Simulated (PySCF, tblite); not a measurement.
**C₃H₁₁AlOSi₂: geometry, infrared bands and NMR shifts**

Aim: predict the infrared bands and NMR shifts of C₃H₁₁AlOSi₂ (`[AlH2]/[CH]=C(\C[SiH3])O[SiH3]`).

The runs use tblite 0.8.0 and PySCF 2.14.0, with density-fitted response routines of our own; the level of theory stands in each step. All values are computed, except where a source is named. Atoms are numbered from 0 throughout.

## (1) The starting structure

18 atoms, charge 0, multiplicity 1; geometry from: force field or distance geometry start.

Bonds of the start (Å): Al0–C1 1.96, C1–C2 1.31, C2–C3 1.50, C3–Si4 1.89, C2–O5 1.38, O5–Si6 1.74, Al0–H7 1.63, Al0–H8 1.61, C1–H9 1.07, C3–H10 1.11, C3–H11 1.12, Si4–H12 1.48, Si4–H13 1.47, Si4–H14 1.45, Si6–H15 1.46, Si6–H16 1.47, Si6–H17 1.45.

## (2) Geometry optimisation with GFN2-xTB

What the job is given:

```
{"job": {"kind": "relax", "xc": "GFN2-xTB", "basis": "xTB"}, "charge": 0, "multiplicity": 1}
Al     0.847200     2.667300     0.009000
C      1.003300     0.719900     0.108100
C      0.072700    -0.121900    -0.284800
C     -1.229600     0.339500    -0.878700
Si    -2.704900    -0.257500     0.135700
O      0.325800    -1.475000    -0.149400
Si     1.942200    -2.121200    -0.222400
H      1.148700     3.481200     1.383500
H      1.509100     3.341700    -1.300400
H      1.904100     0.317200     0.529000
H     -1.359600    -0.085500    -1.895900
H     -1.290400     1.453500    -0.899300
H     -3.752000    -0.834700    -0.734600
H     -3.308000     0.916000     0.776100
H     -2.301900    -1.231500     1.129300
H      2.680300    -1.629300    -1.377200
H      1.806400    -3.574700    -0.398100
H      2.697800    -1.898800     0.999200
```

The run is started by

```
OMP_NUM_THREADS=1 python probes_run.py task.json out
```

One launch serves the whole session: the jobs run in the order shown.

Output:

```text
step      E/eV     max force
  0    -561.15443    2.012
  1    -561.33179    1.580
  2    -561.50826    1.091
  3    -561.60490    1.045
  4    -561.72469    0.600
  5    -561.75129    0.472
  6    -561.78389    0.310
  7    -561.79999    0.428
  8    -561.82154    0.501
  9    -561.83483    0.372
 10    -561.84822    0.255
 11    -561.85973    0.263
 12    -561.86997    0.344
 13    -561.87884    0.323
 14    -561.88652    0.189
 15    -561.89216    0.172
 16    -561.89745    0.242
 17    -561.90413    0.339
 18    -561.91197    0.318
 19    -561.91972    0.215
 20    -561.92681    0.237
 21    -561.93408    0.197
 22    -561.94198    0.262
 23    -561.94944    0.290
 24    -561.95521    0.210
 25    -561.95958    0.156
 26    -561.96361    0.150
 27    -561.96801    0.147
 28    -561.97243    0.155
 29    -561.97620    0.148
 30    -561.97944    0.142
 31    -561.98270    0.154
 32    -561.98619    0.181
 33    -561.99001    0.199
 34    -561.99394    0.159
 35    -561.99708    0.116
 36    -561.99892    0.104
 37    -562.00010    0.092
 38    -562.00128    0.090
 39    -562.00275    0.097
 40    -562.00451    0.102
 41    -562.00639    0.135
 42    -562.00838    0.132
 43    -562.01068    0.127
 44    -562.01326    0.140
 45    -562.01569    0.123
 46    -562.01774    0.132
 47    -562.01971    0.124
 48    -562.02200    0.121
 49    -562.02459    0.134
 50    -562.02714    0.151
 51    -562.02957    0.190
 52    -562.03211    0.173
 53    -562.03467    0.106
 54    -562.03657    0.092
 55    -562.03761    0.077
 56    -562.03836    0.084
 57    -562.03925    0.087
 58    -562.04060    0.093
 59    -562.04172    0.082
 60    -562.04241    0.054
 61    -562.04288    0.056
 62    -562.04339    0.058
 63    -562.04411    0.094
 64    -562.04499    0.112
 65    -562.04589    0.095
 66    -562.04663    0.056
 67    -562.04722    0.055
 68    -562.04777    0.063
 69    -562.04835    0.075
 70    -562.04889    0.062
 71    -562.04930    0.045
 72    -562.04959    0.047
 73    -562.04988    0.050
 74    -562.05025    0.064
 75    -562.05071    0.058
 76    -562.05121    0.052
 77    -562.05167    0.053
 78    -562.05212    0.049
 79    -562.05257    0.059
 80    -562.05304    0.053
 81    -562.05353    0.060
 82    -562.05413    0.069
 83    -562.05497    0.107
 84    -562.05625    0.136
 85    -562.05767    0.114
 86    -562.05888    0.071
 87    -562.05972    0.073
 88    -562.06060    0.092
 89    -562.06165    0.113
 90    -562.06368    0.108
 91    -562.06645    0.144
 92    -562.06902    0.156
 93    -562.07279    0.242
 94    -562.07570    0.169
 95    -562.07773    0.074
 96    -562.07904    0.078
 97    -562.08095    0.099
 98    -562.08208    0.083
 99    -562.08367    0.059
100    -562.08472    0.065
101    -562.08528    0.053
102    -562.08560    0.040
103    -562.08590    0.039
104    -562.08617    0.038
105    -562.08639    0.029
106    -562.08652    0.023
107    -562.08660    0.023
108    -562.08668    0.023
109    -562.08681    0.040
110    -562.08698    0.049
111    -562.08715    0.041
112    -562.08727    0.021
113    -562.08736    0.022
114    -562.08746    0.028
115    -562.08764    0.043
116    -562.08786    0.048
117    -562.08805    0.031
118    -562.08816    0.023
119    -562.08823    0.014
120    -562.08828    0.016
121    -562.08832    0.014
122    -562.08838    0.016
123    -562.08844    0.019
124    -562.08852    0.021
125    -562.08860    0.020
126    -562.08870    0.022
127    -562.08881    0.028
128    -562.08894    0.027
129    -562.08904    0.021
130    -562.08910    0.016
131    -562.08915    0.017
132    -562.08920    0.016
133    -562.08925    0.017
134    -562.08931    0.019
135    -562.08940    0.019
136    -562.08952    0.025
137    -562.08967    0.034
138    -562.08982    0.033
139    -562.08994    0.029
140    -562.09001    0.022
141    -562.09007    0.016
142    -562.09014    0.024
143    -562.09025    0.029
144    -562.09037    0.034
145    -562.09049    0.029
146    -562.09060    0.021
147    -562.09072    0.032
148    -562.09089    0.036
149    -562.09113    0.050
150    -562.09148    0.063
151    -562.09199    0.063
152    -562.09268    0.072
153    -562.09355    0.084
154    -562.09452    0.065
155    -562.09314    0.142
156    -562.09562    0.063
157    -562.09576    0.063
158    -562.09625    0.033
159    -562.09658    0.035
160    -562.09686    0.031
161    -562.09712    0.044
162    -562.09738    0.055
163    -562.09768    0.051
164    -562.09791    0.029
165    -562.09802    0.018
166    -562.09808    0.014
167    -562.09813    0.018
168    -562.09820    0.019
169    -562.09831    0.021
170    -562.09842    0.023
171    -562.09854    0.023
172    -562.09867    0.021
173    -562.09882    0.022
174    -562.09900    0.025
175    -562.09918    0.033
176    -562.09937    0.030
177    -562.09957    0.029
178    -562.09981    0.037
179    -562.10010    0.038
180    -562.10043    0.059
181    -562.10083    0.058
182    -562.10129    0.060
183    -562.10176    0.059
184    -562.10220    0.048
185    -562.10258    0.037
186    -562.10284    0.036
187    -562.10311    0.042
188    -562.10331    0.045
189    -562.10345    0.034
190    -562.10355    0.022
191    -562.10364    0.025
192    -562.10373    0.025
193    -562.10381    0.023
194    -562.10388    0.021
195    -562.10396    0.021
196    -562.10405    0.023
197    -562.10416    0.027
198    -562.10426    0.025
199    -562.10434    0.023
200    -562.10440    0.019
201    -562.10449    0.027
202    -562.10459    0.028
203    -562.10470    0.026
204    -562.10481    0.034
205    -562.10494    0.031
206    -562.10508    0.031
207    -562.10529    0.026
208    -562.10548    0.043
209    -562.10571    0.038
210    -562.10572    0.069
211    -562.10598    0.016
212    -562.10608    0.014
213    -562.10576    0.117
214    -562.10627    0.012
215    -562.10638    0.013
216    -562.10560    0.149
217    -562.10652    0.014
218    -562.10662    0.016
219    -562.10588    0.147
220    -562.10678    0.018
221    -562.10689    0.020
222    -562.10598    0.153
223    -562.10705    0.020
224    -562.10716    0.022
225    -562.10644    0.140
226    -562.10734    0.021
227    -562.10745    0.023
228    -562.10724    0.105
229    -562.10769    0.023
230    -562.10780    0.025
231    -562.10786    0.079
232    -562.10814    0.026
233    -562.10826    0.024
234    -562.10856    0.045
235    -562.10870    0.016
236    -562.10879    0.024
237    -562.10884    0.027
238    -562.10894    0.020
239    -562.10907    0.018
240    -562.10924    0.023
241    -562.10930    0.021
242    -562.10934    0.021
243    -562.10938    0.014
244    -562.10941    0.011
245    -562.10944    0.013
246    -562.10947    0.018
247    -562.10950    0.016
248    -562.10952    0.011
249    -562.10954    0.008
```

Relaxation path: (not every step is listed)

```csv
step,energy from step 0 (eV),largest force (eV/Å)
0,0.0000,2.0121
1,-0.1774,1.5796
2,-0.3538,1.0908
3,-0.4505,1.0446
4,-0.5703,0.5996
5,-0.5969,0.4724
6,-0.6295,0.3102
7,-0.6456,0.4283
8,-0.6671,0.5008
31,-0.8283,0.1538
54,-0.8821,0.0922
77,-0.8972,0.0530
100,-0.9303,0.0645
123,-0.9340,0.0191
146,-0.9362,0.0213
169,-0.9439,0.0209
192,-0.9493,0.0248
215,-0.9519,0.0127
238,-0.9545,0.0196
244,-0.9550,0.0107
245,-0.9550,0.0125
246,-0.9550,0.0182
247,-0.9551,0.0163
248,-0.9551,0.0114
249,-0.9551,0.0084
```

Close pairs (by a distance rule), those that changed most:

```csv
bond,before (Å),after (Å),change (Å)
O5–Si6,1.742,1.626,-0.117
Al0–H7,1.626,1.556,-0.069
Al0–H8,1.615,1.552,-0.063
C1–C2,1.315,1.345,+0.030
C2–O5,1.383,1.353,-0.030
C3–Si4,1.887,1.912,+0.024
C1–H9,1.073,1.094,+0.021
C3–H11,1.116,1.095,-0.021
```

The end geometry stands in the next job.

## (3) Harmonic vibrations with GFN2-xTB

What the job is given:

```
{"job": {"kind": "ir", "xc": "GFN2-xTB", "basis": "xTB"}, "charge": 0, "multiplicity": 1}
Al     0.760610     2.790502    -0.087367
C      1.155031     0.874068    -0.068764
C      0.272415    -0.043351    -0.502826
C     -1.103166     0.305385    -0.952525
Si    -2.382993    -0.252539     0.353212
O      0.497758    -1.377454    -0.535545
Si     1.771996    -2.313398    -0.157109
H     -0.642095     3.410930     0.176812
H      1.862398     3.853205    -0.342598
H      2.117378     0.471445     0.260293
H     -1.311896    -0.189646    -1.902023
H     -1.162832     1.388775    -1.099892
H     -3.714192     0.057516    -0.175412
H     -2.124088     0.481512     1.593356
H     -2.262393    -1.694285     0.571322
H      2.911177    -2.007318    -1.024626
H      1.182160    -3.616947    -0.419485
H      2.163972    -2.132083     1.242480
```

Output:

```text
mode    cm-1     km/mol
  1      25.9      0.06
  2      41.6      0.57
  3      50.9      0.11
  4      90.9      1.45
  5     105.3      0.14
  6     113.5      0.20
  7     147.5      0.26
  8     163.6      1.03
  9     188.4      1.00
 10     343.1      0.09
 11     409.4     10.65
 12     458.9     82.81
 13     506.9     25.58
 14     515.5     16.44
 15     563.1     56.80
 16     604.4     44.98
 17     620.5    154.69
 18     628.1     83.75
 19     678.0      6.41
 20     735.4     63.41
 21     743.7     11.69
 22     756.9     48.00
 23     762.2     75.98
 24     774.5    603.20
 25     785.1    230.21
 26     803.7    973.84
 27     805.7     32.60
 28     810.7    278.92
 29     826.9     32.54
 30     838.1    154.81
 31     986.8     36.77
 32    1101.2    107.07
 33    1153.0    205.33
 34    1192.0     30.20
 35    1254.8    185.00
 36    1421.3      8.81
 37    1586.7    372.69
 38    1725.7    365.41
 39    1760.7    354.82
 40    2236.2    357.99
 41    2255.1    360.37
 42    2260.5     71.47
 43    2264.3    351.46
 44    2278.0    220.58
 45    2341.3    263.06
 46    2913.9     56.20
 47    2919.1     34.15
 48    2973.2     28.32
```

Which atoms move in the most intense modes:

```csv
cm⁻¹,km/mol,atoms
774,603.2,"H14 25 %, H13 24 %, H12 13 %, Si4 12 %"
804,973.8,"H17 21 %, H16 17 %, H15 16 %, H7 15 %"
1587,372.7,"C2 59 %, C1 37 %"
1726,365.4,H7 92 %
1761,354.8,H8 92 %
2236,358.0,"H17 58 %, H15 37 %"
2255,360.4,H12 90 %
2264,351.5,H13 87 %
```

## (4) Nuclear shieldings: PBE0/pcSseg-1

Settings changed since step 3:

```diff
@@ -1,2 +1,2 @@
-{"job": {"kind": "ir", "xc": "GFN2-xTB", "basis": "xTB"}, "charge": 0, "multiplicity": 1}
+{"job": {"kind": "nmr", "xc": "PBE0", "basis": "pcSseg-1"}, "charge": 0, "multiplicity": 1}
 Al     0.760610     2.790502    -0.087367
```

Level: GIAO PBE0/pcSseg-1 NMR shielding, non-relativistic, gas phase.

Output:

```text
coarse grid: 16040 points
cycle   1  E = -1016.7627970693  dE =  5.090e-01  |g| = 6.974e-01  |ddm| = 3.821e+00
cycle   2  E = -1016.6747829510  dE =  8.801e-02  |g| = 9.684e-01  |ddm| = 1.285e+00
cycle   3  E = -1016.8591265208  dE = -1.843e-01  |g| = 1.138e-01  |ddm| = 8.499e-01
cycle   4  E = -1016.8609596570  dE = -1.833e-03  |g| = 5.642e-02  |ddm| = 1.262e-01
cycle   5  E = -1016.8616886638  dE = -7.290e-04  |g| = 1.553e-02  |ddm| = 5.999e-02
cycle   6  E = -1016.8617443407  dE = -5.568e-05  |g| = 4.697e-03  |ddm| = 1.761e-02
cycle   7  E = -1016.8617503887  dE = -6.048e-06  |g| = 6.415e-04  |ddm| = 4.960e-03
final grid: 139672 points
cycle   8  E = -1016.9112661532  dE = -1.399e-05  |g| = 9.634e-03  |ddm| = 2.260e-02
cycle   9  E = -1016.9112412128  dE =  2.494e-05  |g| = 1.483e-02  |ddm| = 1.762e-02
cycle  10  E = -1016.9112846060  dE = -4.339e-05  |g| = 1.213e-03  |ddm| = 1.107e-02
cycle  11  E = -1016.9112849295  dE = -3.235e-07  |g| = 3.298e-04  |ddm| = 1.425e-03
cycle  12  E = -1016.9112849545  dE = -2.498e-08  |g| = 8.607e-05  |ddm| = 3.460e-04
cycle  13  E = -1016.9112849561  dE = -1.681e-09  |g| = 3.090e-05  |ddm| = 9.688e-05
cycle  14  E = -1016.9112849564  dE = -2.271e-10  |g| = 4.534e-06  |ddm| = 3.198e-05
converged SCF energy = -1016.9112849564

GIAO shielding tensors (ppm)
atom      isotropic    diamagn.    paramagn.     s11        s22        s33       span
  0 Al     297.906     796.126    -498.220    248.591    257.180    387.946    139.355
  1 C       82.840     258.921    -176.081      2.482     88.080    157.957    155.475
  2 C        5.455     255.396    -249.941   -121.444     40.663     97.147    218.591
  3 C      158.297     252.725     -94.428    134.192    150.326    190.374     56.181
  4 Si     415.131     879.715    -464.584    378.926    405.967    460.501     81.575
  5 O      198.145     401.432    -203.288     98.837    206.368    289.229    190.391
  6 Si     394.713     881.074    -486.361    358.634    361.055    464.449    105.816
  7 H       26.130      29.716      -3.586     23.658     26.137     28.595      4.938
  8 H       26.369      28.860      -2.491     24.086     24.303     30.718      6.633
  9 H       26.994      33.491      -6.497     24.611     25.878     30.493      5.882
 10 H       29.533      30.666      -1.134     26.351     28.221     34.027      7.676
 11 H       29.161      33.270      -4.109     24.381     29.082     34.021      9.640
 12 H       27.689      28.641      -0.951     24.580     25.091     33.397      8.817
 13 H       27.734      29.573      -1.839     24.689     26.437     32.076      7.387
 14 H       27.536      29.575      -2.039     23.612     27.215     31.780      8.168
 15 H       26.730      29.480      -2.751     23.613     24.903     31.673      8.060
 16 H       26.892      29.619      -2.727     23.074     25.792     31.810      8.737
 17 H       26.718      30.388      -3.669     23.749     25.081     31.324      7.575
```

Wall time 90 s (1 thread of Intel Xeon at 2.50GHz, shared host); peak memory 0.99 GiB.

The references, computed at this level on geometries of the same kind, shield at (ppm): ¹H TMS 31.72, ¹³C TMS 186.9, ²⁹Si TMS 349.2, ¹⁷O H2O 336.1, ²⁷Al AlH4- 490.0. Their shielding less the atom's gives the shift. The references are single molecules in the gas phase, so shifts against H2O, NH3, PH3, H3PO4 or CFCl3 are not on the usual liquid scales and can be off by tens of ppm. Shifts against hydride references such as AlH4− lie on their own scale. Atoms listed in one row are averaged.

```
        atoms                                                  environment  σ (ppm)  δ (ppm)
           C2                                 alkene carbon bearing oxygen      5.5    181.5
           C1                β carbon of an enol-ether or enamine type C=C     82.8    104.1
           C3                                 allylic sp3 CH2 bonded to Si    158.3     28.6
       H7, H8                         hydrogen on an aluminium bonded to C    26.25     5.47
H15, H16, H17                            hydrogen on a silicon bonded to O    26.78     4.94
           H9  hydrogen on a β carbon of an enol-ether or enamine type C=C    26.99     4.72
H12, H13, H14                            hydrogen on a silicon bonded to C    27.65     4.06
     H10, H11                  hydrogen on an allylic sp3 CH2 bonded to Si    29.35     2.37
          Al0                                   aluminium bonded to C, 2 H    297.9    192.1
          Si6                                     silicon bonded to O, 3 H    394.7    -45.6
          Si4                                     silicon bonded to C, 3 H    415.1    -66.0
           O5                                       oxygen bonded to C, Si    198.1    137.9
```

Charges from the same density, by scheme (e):

```csv
atoms,Mulliken,IAO,Hirshfeld,ESP fit
Al0,0.79,0.71,0.49,0.99
C1,-0.50,-0.61,-0.26,-0.80
C2,0.15,0.26,0.09,0.38
C3,-0.45,-0.53,-0.16,-0.41
Si4,0.52,0.62,0.32,0.44
O5,-0.60,-0.59,-0.18,-0.34
Si6,0.67,0.87,0.39,0.57
```

Mayer bond orders: Al0–C1 0.89, C1–C2 1.80, C2–C3 1.04, C3–Si4 0.87, C2–O5 0.95, O5–Si6 0.90.

## (5) Results

| quantity | value |
| --- | --- |
| strongest single infrared mode (GFN2-xTB) | 804 cm⁻¹, 974 km/mol |
| zero-point energy (GFN2-xTB) | 70.8 kcal/mol |
| ¹³C shifts against TMS (PBE0/pcSseg-1) | 181.5, 104.1, 28.6 ppm |
| ¹H shifts against TMS (PBE0/pcSseg-1, means over atoms taken as alike) | 5.47, 4.94, 4.72, 4.06, 2.37 ppm |
| ²⁷Al shifts against AlH4- (PBE0/pcSseg-1) | 192.1 ppm |
| ²⁹Si shifts against TMS (PBE0/pcSseg-1) | -45.6, -66.0 ppm |
| ¹⁷O shifts against H2O (PBE0/pcSseg-1) | 137.9 ppm |

What this shows: Relaxing lowered the energy by 0.955 eV in 249 steps; the close pair that moved most is O5–Si6, from 1.742 to 1.626 Å. No mode is imaginary among the 48: a minimum at this level. Unscaled tight-binding wavenumbers are off by several per cent, some by more. Its intensities can rank the bands wrongly. The most deshielded carbon is C2 (alkene carbon bearing oxygen), at 181.5 ppm: an sp2 carbon further deshielded by the attached heteroatom. At PBE0/pcSseg-1: The widest tensor belongs to C2: span 219 ppm, with a paramagnetic part of -250 ppm.
